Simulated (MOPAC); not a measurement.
**PM6-D3 run of Ge2H5OF (SMILES [F][GeH2][O][GeH3])**

Aim: the adiabatic ionisation energy of Ge2H5OF at PM6-D3, from 2 runs. 

The results are computed with MOPAC 23.2.5.

5 further runs of the same task are left out: 5 set aside as unsound or not needed.

### Step 1. The system as given

Ge2H5OF has 9 atoms, charge 0, and is taken as a singlet. SMILES: `[F][GeH2][O][GeH3]`. All atoms were displaced at random from a relaxed shape. The run starts from this shape.

Bond lengths: F1–Ge2 1.752 Å, Ge2–O3 1.747 Å, O3–Ge4 1.773 Å, Ge2–H5 1.536 Å, Ge2–H6 1.529 Å, Ge4–H7 1.542 Å, Ge4–H8 1.529 Å, Ge4–H9 1.541 Å. Some angles: F1–Ge2–O3 106.2°, Ge2–O3–Ge4 128.5°, F1–Ge2–H5 106.9°, F1–Ge2–H6 105.7°, O3–Ge2–H5 108.3°, O3–Ge2–H6 112.3°, O3–Ge4–H7 108.7°, O3–Ge4–H8 104.7°, O3–Ge4–H9 108.6°, H5–Ge2–H6 116.8°.

### Step 2. A structure relaxation at PM6-D3

File mol.mop:

```
DISP BONDS EF GNORM=0.02 GRADIENTS CYCLES=300 PM6-D3 AUX(PRECISION=6) THREADS=1
job FGe2H5O

F 1.783420 1 0.680535 1 -1.192612 1
Ge 0.260866 1 1.395696 1 -0.702192 1
O -0.796456 1 0.063462 1 -0.304732 1
Ge -0.460530 1 -1.344537 1 0.718848 1
H -0.311049 1 2.116034 1 -1.931797 1
H 0.583686 1 2.262140 1 0.515263 1
H 0.170326 1 -2.449554 1 -0.151334 1
H -1.826492 1 -1.761697 1 1.265902 1
H 0.482434 1 -0.909742 1 1.857591 1
```

Run with:

```
$ mopac mol.mop
```

mol.out:

```text
MOPAC v23.2.5
PM6-D3 CALCULATION RESULTS

 *  PM6-D3     - CORRECT DISPERSION USING D3 METHOD
 *  EF         - USE EF ROUTINE FOR MINIMUM SEARCH
 *  THREADS=1  - MULTI-THREADING NOT USED
 *  CYCLES=    - DO A MAXIMUM OF 300 STEPS
 *  GNORM      - EXIT WHEN GRADIENT NORM DROPS BELOW 0.020
 *  AUX        - OUTPUT AUXILIARY INFORMATION
 *  GRADIENTS  - ALL GRADIENTS TO BE PRINTED
 *  DISP       - PRINT DISPERSION AND HYDROGEN BOND ENERGIES
 *  BONDS      - FINAL BOND-ORDER MATRIX TO BE PRINTED
DISP BONDS EF GNORM=0.02 GRADIENTS CYCLES=300 PM6-D3 AUX(PRECISION=6) THREADS=1
 job FGe2H5O

   ATOM   CHEMICAL          X               Y               Z
  NUMBER   SYMBOL      (ANGSTROMS)     (ANGSTROMS)     (ANGSTROMS)

     1       F          1.78342000  *   0.68053500  *  -1.19261200  *
     2      Ge          0.26086600  *   1.39569600  *  -0.70219200  *
     3       O         -0.79645600  *   0.06346200  *  -0.30473200  *
     4      Ge         -0.46053000  *  -1.34453700  *   0.71884800  *
     5       H         -0.31104900  *   2.11603400  *  -1.93179700  *
     6       H          0.58368600  *   2.26214000  *   0.51526300  *
     7       H          0.17032600  *  -2.44955400  *  -0.15133400  *
     8       H         -1.82649200  *  -1.76169700  *   1.26590200  *
     9       H          0.48243400  *  -0.90974200  *   1.85759100  *

          CARTESIAN COORDINATES

    NO.       ATOM           X           Y           Z

     1         F          1.7834      0.6805     -1.1926
     2        Ge          0.2609      1.3957     -0.7022
     3         O         -0.7965      0.0635     -0.3047
     4        Ge         -0.4605     -1.3445      0.7188
     5         H         -0.3110      2.1160     -1.9318
     6         H          0.5837      2.2621      0.5153
     7         H          0.1703     -2.4496     -0.1513
     8         H         -1.8265     -1.7617      1.2659
     9         H          0.4824     -0.9097      1.8576

           Empirical Formula: H5 O F Ge2  =     9 atoms

      MOLECULAR POINT GROUP   :   C1

      RHF CALCULATION, NO. OF DOUBLY OCCUPIED LEVELS = 13

          Geometry optimization using EF

          DIAGONAL MATRIX USED AS START HESSIAN

 CYCLE:     1 TIME:   0.008 TIME LEFT:  2.00D  GRAD.:    65.933 HEAT: -99.95867
 CYCLE:     2 TIME:   0.004 TIME LEFT:  2.00D  GRAD.:    27.734 HEAT: -102.3018
 CYCLE:     3 TIME:   0.004 TIME LEFT:  2.00D  GRAD.:    22.708 HEAT: -103.2010
 CYCLE:     4 TIME:   0.000 TIME LEFT:  2.00D  GRAD.:    17.699 HEAT: -104.0318
 CYCLE:     5 TIME:   0.004 TIME LEFT:  2.00D  GRAD.:    15.163 HEAT: -104.2468
 CYCLE:     6 TIME:   0.000 TIME LEFT:  2.00D  GRAD.:    12.268 HEAT: -104.4525
 CYCLE:     7 TIME:   0.004 TIME LEFT:  2.00D  GRAD.:    14.834 HEAT: -104.5881
 CYCLE:     8 TIME:   0.004 TIME LEFT:  2.00D  GRAD.:     5.645 HEAT: -104.7433
 CYCLE:     9 TIME:   0.000 TIME LEFT:  2.00D  GRAD.:     5.863 HEAT: -104.8115
 CYCLE:    10 TIME:   0.004 TIME LEFT:  2.00D  GRAD.:    11.373 HEAT: -104.9898
 CYCLE:    11 TIME:   0.000 TIME LEFT:  2.00D  GRAD.:    13.381 HEAT: -105.2343
 CYCLE:    12 TIME:   0.004 TIME LEFT:  2.00D  GRAD.:    11.782 HEAT: -105.5146
 CYCLE:    13 TIME:   0.000 TIME LEFT:  2.00D  GRAD.:     7.812 HEAT: -105.6279
 CYCLE:    14 TIME:   0.004 TIME LEFT:  2.00D  GRAD.:     7.987 HEAT: -105.7750
 CYCLE:    15 TIME:   0.000 TIME LEFT:  2.00D  GRAD.:     8.842 HEAT: -105.8888
 CYCLE:    16 TIME:   0.004 TIME LEFT:  2.00D  GRAD.:     6.329 HEAT: -105.9839
 CYCLE:    17 TIME:   0.004 TIME LEFT:  2.00D  GRAD.:     4.260 HEAT: -106.0224
 CYCLE:    18 TIME:   0.000 TIME LEFT:  2.00D  GRAD.:     4.396 HEAT: -106.0429
 CYCLE:    19 TIME:   0.004 TIME LEFT:  2.00D  GRAD.:     3.553 HEAT: -106.0646
 CYCLE:    20 TIME:   0.000 TIME LEFT:  2.00D  GRAD.:     2.493 HEAT: -106.0932
 CYCLE:    21 TIME:   0.004 TIME LEFT:  2.00D  GRAD.:     1.525 HEAT: -106.1027
 CYCLE:    22 TIME:   0.000 TIME LEFT:  2.00D  GRAD.:     0.968 HEAT: -106.1077
 CYCLE:    23 TIME:   0.004 TIME LEFT:  2.00D  GRAD.:     0.839 HEAT: -106.1107
 CYCLE:    24 TIME:   0.000 TIME LEFT:  2.00D  GRAD.:     0.670 HEAT: -106.1131
 CYCLE:    25 TIME:   0.004 TIME LEFT:  2.00D  GRAD.:     0.432 HEAT: -106.1137
 CYCLE:    26 TIME:   0.004 TIME LEFT:  2.00D  GRAD.:     0.283 HEAT: -106.1139
 CYCLE:    27 TIME:   0.000 TIME LEFT:  2.00D  GRAD.:     0.264 HEAT: -106.1141
 CYCLE:    28 TIME:   0.004 TIME LEFT:  2.00D  GRAD.:     0.264 HEAT: -106.1143
 CYCLE:    29 TIME:   0.000 TIME LEFT:  2.00D  GRAD.:     0.136 HEAT: -106.1143
 CYCLE:    30 TIME:   0.004 TIME LEFT:  2.00D  GRAD.:     0.077 HEAT: -106.1143
 CYCLE:    31 TIME:   0.000 TIME LEFT:  2.00D  GRAD.:     0.056 HEAT: -106.1143
 CYCLE:    32 TIME:   0.004 TIME LEFT:  2.00D  GRAD.:     0.054 HEAT: -106.1143
 CYCLE:    33 TIME:   0.000 TIME LEFT:  2.00D  GRAD.:     0.058 HEAT: -106.1144
 CYCLE:    34 TIME:   0.004 TIME LEFT:  2.00D  GRAD.:     0.079 HEAT: -106.1144
 CYCLE:    35 TIME:   0.004 TIME LEFT:  2.00D  GRAD.:     0.075 HEAT: -106.1144
 CYCLE:    36 TIME:   0.000 TIME LEFT:  2.00D  GRAD.:     0.108 HEAT: -106.1144
 CYCLE:    37 TIME:   0.004 TIME LEFT:  2.00D  GRAD.:     0.121 HEAT: -106.1144
 CYCLE:    38 TIME:   0.000 TIME LEFT:  2.00D  GRAD.:     0.400 HEAT: -106.1142
 CYCLE:    39 TIME:   0.004 TIME LEFT:  2.00D  GRAD.:     0.192 HEAT: -106.1145
 CYCLE:    40 TIME:   0.000 TIME LEFT:  2.00D  GRAD.:     0.106 HEAT: -106.1146
 CYCLE:    41 TIME:   0.004 TIME LEFT:  2.00D  GRAD.:     0.136 HEAT: -106.1146
 CYCLE:    42 TIME:   0.004 TIME LEFT:  2.00D  GRAD.:     0.783 HEAT: -106.1124
 CYCLE:    43 TIME:   0.004 TIME LEFT:  2.00D  GRAD.:     0.191 HEAT: -106.1147
 CYCLE:    44 TIME:   0.000 TIME LEFT:  2.00D  GRAD.:     0.157 HEAT: -106.1148
 CYCLE:    45 TIME:   0.004 TIME LEFT:  2.00D  GRAD.:     0.201 HEAT: -106.1147
 CYCLE:    46 TIME:   0.000 TIME LEFT:  2.00D  GRAD.:     0.143 HEAT: -106.1147
 CYCLE:    47 TIME:   0.004 TIME LEFT:  2.00D  GRAD.:     0.363 HEAT: -106.1145
 CYCLE:    48 TIME:   0.004 TIME LEFT:  2.00D  GRAD.:     0.124 HEAT: -106.1148
 CYCLE:    49 TIME:   0.000 TIME LEFT:  2.00D  GRAD.:     0.139 HEAT: -106.1148
 CYCLE:    50 TIME:   0.004 TIME LEFT:  2.00D  GRAD.:     0.132 HEAT: -106.1148
 CYCLE:    51 TIME:   0.000 TIME LEFT:  2.00D  GRAD.:     0.817 HEAT: -106.1118
 CYCLE:    52 TIME:   0.004 TIME LEFT:  2.00D  GRAD.:     0.106 HEAT: -106.1151
 CYCLE:    53 TIME:   0.000 TIME LEFT:  2.00D  GRAD.:     0.101 HEAT: -106.1151
 CYCLE:    54 TIME:   0.004 TIME LEFT:  2.00D  GRAD.:     0.213 HEAT: -106.1152
 CYCLE:    55 TIME:   0.004 TIME LEFT:  2.00D  GRAD.:     0.306 HEAT: -106.1152
 CYCLE:    56 TIME:   0.000 TIME LEFT:  2.00D  GRAD.:     0.396 HEAT: -106.1152
 CYCLE:    57 TIME:   0.004 TIME LEFT:  2.00D  GRAD.:     1.638 HEAT: -106.1132
 CYCLE:    58 TIME:   0.004 TIME LEFT:  2.00D  GRAD.:     0.337 HEAT: -106.1159
 CYCLE:    59 TIME:   0.004 TIME LEFT:  2.00D  GRAD.:     0.321 HEAT: -106.1163
 CYCLE:    60 TIME:   0.000 TIME LEFT:  2.00D  GRAD.:     2.069 HEAT: -106.1141
 CYCLE:    61 TIME:   0.004 TIME LEFT:  2.00D  GRAD.:     0.423 HEAT: -106.1174
 CYCLE:    62 TIME:   0.004 TIME LEFT:  2.00D  GRAD.:     0.264 HEAT: -106.1178
 CYCLE:    63 TIME:   0.000 TIME LEFT:  2.00D  GRAD.:     1.136 HEAT: -106.1178
 CYCLE:    64 TIME:   0.004 TIME LEFT:  2.00D  GRAD.:     0.258 HEAT: -106.1185
 CYCLE:    65 TIME:   0.000 TIME LEFT:  2.00D  GRAD.:     0.282 HEAT: -106.1188
 CYCLE:    66 TIME:   0.004 TIME LEFT:  2.00D  GRAD.:     1.978 HEAT: -106.1165
 CYCLE:    67 TIME:   0.004 TIME LEFT:  2.00D  GRAD.:     0.195 HEAT: -106.1195
 CYCLE:    68 TIME:   0.000 TIME LEFT:  2.00D  GRAD.:     0.177 HEAT: -106.1197
 CYCLE:    69 TIME:   0.004 TIME LEFT:  2.00D  GRAD.:     0.462 HEAT: -106.1199
 CYCLE:    70 TIME:   0.000 TIME LEFT:  2.00D  GRAD.:     0.183 HEAT: -106.1200
 CYCLE:    71 TIME:   0.004 TIME LEFT:  2.00D  GRAD.:     0.140 HEAT: -106.1200
 CYCLE:    72 TIME:   0.000 TIME LEFT:  2.00D  GRAD.:     2.363 HEAT: -106.1159
 CYCLE:    73 TIME:   0.004 TIME LEFT:  2.00D  GRAD.:     0.101 HEAT: -106.1200
 CYCLE:    74 TIME:   0.000 TIME LEFT:  2.00D  GRAD.:     0.086 HEAT: -106.1201
 CYCLE:    75 TIME:   0.004 TIME LEFT:  2.00D  GRAD.:     0.076 HEAT: -106.1202
 CYCLE:    76 TIME:   0.004 TIME LEFT:  2.00D  GRAD.:     0.043 HEAT: -106.1202
 CYCLE:    77 TIME:   0.000 TIME LEFT:  2.00D  GRAD.:     0.040 HEAT: -106.1202
 CYCLE:    78 TIME:   0.004 TIME LEFT:  2.00D  GRAD.:     0.035 HEAT: -106.1202
 CYCLE:    79 TIME:   0.000 TIME LEFT:  2.00D  GRAD.:     0.035 HEAT: -106.1202
 CYCLE:    80 TIME:   0.004 TIME LEFT:  2.00D  GRAD.:     0.030 HEAT: -106.1202
 CYCLE:    81 TIME:   0.004 TIME LEFT:  2.00D  GRAD.:     0.025 HEAT: -106.1202
 CYCLE:    82 TIME:   0.000 TIME LEFT:  2.00D  GRAD.:     0.025 HEAT: -106.1202
 CYCLE:    83 TIME:   0.004 TIME LEFT:  2.00D  GRAD.:     0.026 HEAT: -106.1202
 CYCLE:    84 TIME:   0.000 TIME LEFT:  2.00D  GRAD.:     0.024 HEAT: -106.1202
 CYCLE:    85 TIME:   0.004 TIME LEFT:  2.00D  GRAD.:     0.024 HEAT: -106.1202
 CYCLE:    86 TIME:   0.000 TIME LEFT:  2.00D  GRAD.:     0.023 HEAT: -106.1202
 CYCLE:    87 TIME:   0.004 TIME LEFT:  2.00D  GRAD.:     0.027 HEAT: -106.1202

 HEAT OF FORMATION IS ESSENTIALLY STATIONARY

 -------------------------------------------------------------------------------
 DISP BONDS EF GNORM=0.02 GRADIENTS CYCLES=300 PM6-D3 AUX(PRECISION=6) THREADS=1
 job FGe2H5O

     GEOMETRY OPTIMISED USING EIGENVECTOR FOLLOWING (EF).
     SCF FIELD WAS ACHIEVED

                              PM6-D3 CALCULATION

          FINAL HEAT OF FORMATION =       -106.12018 KCAL/MOL =    -444.00681 KJ/MOL

          TOTAL ENERGY            =     -22872.72228 KCAL/MOL = ELECTRONIC ENERGY + CORE-CORE REPULSION
          ENERGY OF ATOMS         =      22768.26964 KCAL/MOL
                              SUM =       -104.45264 KCAL/MOL
          DISPERSION ENERGY       =         -1.64358 KCAL/MOL
          H-BOND ENERGY           =         -0.02396 KCAL/MOL
                              SUM =       -106.12018 KCAL/MOL = FINAL HEAT OF FORMATION

          TOTAL ENERGY            =       -991.85511 EV
          ELECTRONIC ENERGY       =      -2388.36605 EV
          CORE-CORE REPULSION     =       1396.51094 EV
          COSMO AREA              =        137.05 SQUARE ANGSTROMS
          COSMO VOLUME            =        130.50 CUBIC ANGSTROMS

          GRADIENT NORM           =          0.02692          =       0.00897 PER ATOM
          IONIZATION POTENTIAL    =         10.060834 EV
          HOMO LUMO ENERGIES (EV) =        -10.061  0.790
          NO. OF FILLED LEVELS    =         13
          MOLECULAR WEIGHT        =        185.2173         POINT GROUP:  C1

          MOLECULAR DIMENSIONS (Angstroms)

            Atom       Atom       Distance
            H     9    H     5     5.04116
            H     7    H     6     4.43128
            H     8    F     1     4.09795

          SCF CALCULATIONS        =         91

          WALL-CLOCK TIME         =      0.219 SECONDS
          COMPUTATION TIME        =      0.217 SECONDS

       FINAL  POINT  AND  DERIVATIVES

   PARAMETER     ATOM    TYPE            VALUE        GRADIENT
      1          1  F    CARTESIAN X     1.838918     -0.004327  KCAL/ANGSTROM
      2          1  F    CARTESIAN Y     0.785383     -0.004057  KCAL/ANGSTROM
      3          1  F    CARTESIAN Z    -1.119868     -0.015379  KCAL/ANGSTROM
      4          2 Ge    CARTESIAN X     0.239916     -0.001885  KCAL/ANGSTROM
      5          2 Ge    CARTESIAN Y     1.466234     -0.003955  KCAL/ANGSTROM
      6          2 Ge    CARTESIAN Z    -0.803634     -0.011525  KCAL/ANGSTROM
      7          3  O    CARTESIAN X    -0.522741     -0.001451  KCAL/ANGSTROM
      8          3  O    CARTESIAN Y     0.167451      0.002054  KCAL/ANGSTROM
      9          3  O    CARTESIAN Z     0.031233      0.004546  KCAL/ANGSTROM
     10          4 Ge    CARTESIAN X    -0.518927      0.003069  KCAL/ANGSTROM
     11          4 Ge    CARTESIAN Y    -1.466339      0.004107  KCAL/ANGSTROM
     12          4 Ge    CARTESIAN Z     0.731471      0.005621  KCAL/ANGSTROM
     13          5  H    CARTESIAN X    -0.427791      0.003370  KCAL/ANGSTROM
     14          5  H    CARTESIAN Y     1.579007      0.002687  KCAL/ANGSTROM
     15          5  H    CARTESIAN Z    -2.133210      0.003006  KCAL/ANGSTROM
     16          6  H    CARTESIAN X     0.449270      0.004815  KCAL/ANGSTROM
     17          6  H    CARTESIAN Y     2.559055     -0.000732  KCAL/ANGSTROM
     18          6  H    CARTESIAN Z     0.190613      0.000126  KCAL/ANGSTROM
     19          7  H    CARTESIAN X    -0.118675      0.003242  KCAL/ANGSTROM
     20          7  H    CARTESIAN Y    -2.353900      0.001033  KCAL/ANGSTROM
     21          7  H    CARTESIAN Z    -0.427869      0.006173  KCAL/ANGSTROM
     22          8  H    CARTESIAN X    -1.960453     -0.008576  KCAL/ANGSTROM
     23          8  H    CARTESIAN Y    -1.590917     -0.001110  KCAL/ANGSTROM
     24          8  H    CARTESIAN Z     1.176777      0.001539  KCAL/ANGSTROM
     25          9  H    CARTESIAN X     0.498447      0.001743  KCAL/ANGSTROM
     26          9  H    CARTESIAN Y    -1.370530     -0.000028  KCAL/ANGSTROM
     27          9  H    CARTESIAN Z     1.848697      0.005895  KCAL/ANGSTROM

   ATOM   CHEMICAL          X               Y               Z
  NUMBER   SYMBOL      (ANGSTROMS)     (ANGSTROMS)     (ANGSTROMS)

     1       F          1.83891752  *   0.78538343  *  -1.11986831  *
     2      Ge          0.23991568  *   1.46623355  *  -0.80363418  *
     3       O         -0.52274066  *   0.16745144  *   0.03123282  *
     4      Ge         -0.51892698  *  -1.46633946  *   0.73147107  *
     5       H         -0.42779137  *   1.57900712  *  -2.13320957  *
     6       H          0.44926975  *   2.55905541  *   0.19061263  *
     7       H         -0.11867453  *  -2.35389998  *  -0.42786869  *
     8       H         -1.96045320  *  -1.59091723  *   1.17677731  *
     9       H          0.49844720  *  -1.37053015  *   1.84869735  *

                             CARTESIAN COORDINATES

   1    F        1.838917516     0.785383433    -1.119868313
   2   Ge        0.239915681     1.466233546    -0.803634179
   3    O       -0.522740658     0.167451438     0.031232820
   4   Ge       -0.518926984    -1.466339459     0.731471073
   5    H       -0.427791366     1.579007124    -2.133209574
   6    H        0.449269752     2.559055411     0.190612626
   7    H       -0.118674534    -2.353899981    -0.427868686
   8    H       -1.960453199    -1.590917227     1.176777306
   9    H        0.498447200    -1.370530148     1.848697346

           Empirical Formula: H5 O F Ge2  =     9 atoms

      MOLECULAR POINT GROUP   :   C1

                  EIGENVALUES
 -37.34730 -25.69405 -20.55282 -17.98426 -14.64565 -14.43621 -13.84581 -13.39102
 -13.23580 -12.24951 -11.69338 -10.57607 -10.06083   0.78951   1.34970   1.89184
   2.92874   3.05236   3.12480   3.49115   3.71135

              NET ATOMIC CHARGES AND DIPOLE CONTRIBUTIONS

  ATOM NO.   TYPE          CHARGE      No. of ELECS.   s-Pop       p-Pop
    1          F          -0.520117        7.5201     1.96516     5.55496
    2         Ge           0.932243        3.0678     1.14886     1.91890
    3          O          -0.859764        6.8598     1.64968     5.21008
    4         Ge           0.336883        3.6631     1.18264     2.48048
    5          H          -0.002461        1.0025     1.00246
    6          H          -0.002836        1.0028     1.00284
    7          H           0.037796        0.9622     0.96220
    8          H           0.041620        0.9584     0.95838
    9          H           0.036637        0.9634     0.96336
 DIPOLE           X         Y         Z       TOTAL
 POINT-CHG.    -2.528     0.499     0.759     2.686
 HYBRID         0.256    -0.125    -0.044     0.288
 SUM           -2.272     0.374     0.715     2.411

          ATOMIC ORBITAL ELECTRON POPULATIONS

     Atom    s        px        py        pz
    1  F   1.96516   1.65807   1.92501   1.97188
    2 Ge   1.14886   0.50883   0.62814   0.78193
    3  O   1.64968   1.84577   1.52842   1.83590
    4 Ge   1.18264   0.96691   0.60911   0.90446
    5  H   1.00246
    6  H   1.00284
    7  H   0.96220
    8  H   0.95838
    9  H   0.96336

          BONDING CONTRIBUTION OF EACH M.O.

  0.1640  1.1911  1.6213  1.6285  0.7788  1.1139  1.1556  0.6163  0.7710  1.4739
  1.8781  1.1776  1.0763 -1.5144 -1.5277 -1.5928 -2.0966 -1.9387 -1.9585 -1.9156
 -2.1022

            (VALENCIES)   BOND ORDERS

     1  F     (0.764)     2 Ge 0.686     3  O 0.045     5  H 0.015     6  H 0.015

     2 Ge     (3.434)     5  H 0.933     6  H 0.933     3  O 0.853     1  F 0.686     4 Ge 0.015

     3  O     (1.747)     2 Ge 0.853     4 Ge 0.778     1  F 0.045     7  H 0.017     9  H 0.017     6  H 0.016
                          5  H 0.015

     4 Ge     (3.706)     8  H 0.966     7  H 0.964     9  H 0.964     3  O 0.778     2 Ge 0.015

     5  H     (1.000)     2 Ge 0.933     6  H 0.027     3  O 0.015     1  F 0.015

     6  H     (1.000)     2 Ge 0.933     5  H 0.027     3  O 0.016     1  F 0.015

     7  H     (0.999)     4 Ge 0.964     3  O 0.017

     8  H     (0.998)     4 Ge 0.966

     9  H     (0.999)     4 Ge 0.964     3  O 0.017

 *                    *
 * JOB ENDED NORMALLY *
 *                    *

 TOTAL JOB TIME:             0.22 SECONDS

 == MOPAC DONE ==
```

It took 0.24 s on 1 thread of Arm Neoverse N1, shared host.

Steps, from the record of the run:

| step | energy from the first frame kept (eV) | largest force (eV/Å) |
| --- | --- | --- |
| 0 | 0.0000 | 1.7380 |
| 4 | -0.1860 | 0.3766 |
| 8 | -0.2104 | 0.1190 |
| 12 | -0.2458 | 0.2270 |
| 16 | -0.2629 | 0.1041 |
| 20 | -0.2664 | 0.0304 |
| 24 | -0.2669 | 0.0099 |
| 28 | -0.2669 | 0.0034 |
| 32 | -0.2669 | 0.0011 |
| 36 | -0.2669 | 0.0030 |
| 40 | -0.2669 | 0.0028 |
| 44 | -0.2669 | 0.0045 |
| 48 | -0.2670 | 0.0032 |
| 52 | -0.2670 | 0.0021 |
| 56 | -0.2669 | 0.0392 |
| 60 | -0.2671 | 0.0106 |
| 64 | -0.2671 | 0.0067 |
| 68 | -0.2672 | 0.0105 |
| 72 | -0.2672 | 0.0026 |
| 76 | -0.2672 | 0.0011 |
| 80 | -0.2672 | 0.0007 |
| 84 | -0.2672 | 0.0007 |
| 86 | -0.2672 | 0.0007 |

After the run. Bond lengths: F1–Ge2 1.766 Å, Ge2–O3 1.722 Å, O3–Ge4 1.778 Å, Ge2–H5 1.492 Å, Ge2–H6 1.492 Å, Ge4–H7 1.514 Å, Ge4–H8 1.514 Å, Ge4–H9 1.514 Å. Some angles: F1–Ge2–O3 101.4°, Ge2–O3–Ge4 152.0°, F1–Ge2–H5 105.9°, F1–Ge2–H6 105.9°, O3–Ge2–H5 106.9°, O3–Ge2–H6 106.9°, O3–Ge4–H7 103.8°, O3–Ge4–H8 100.9°, O3–Ge4–H9 103.5°, H5–Ge2–H6 127.0°.

[end of part 1 of 2]
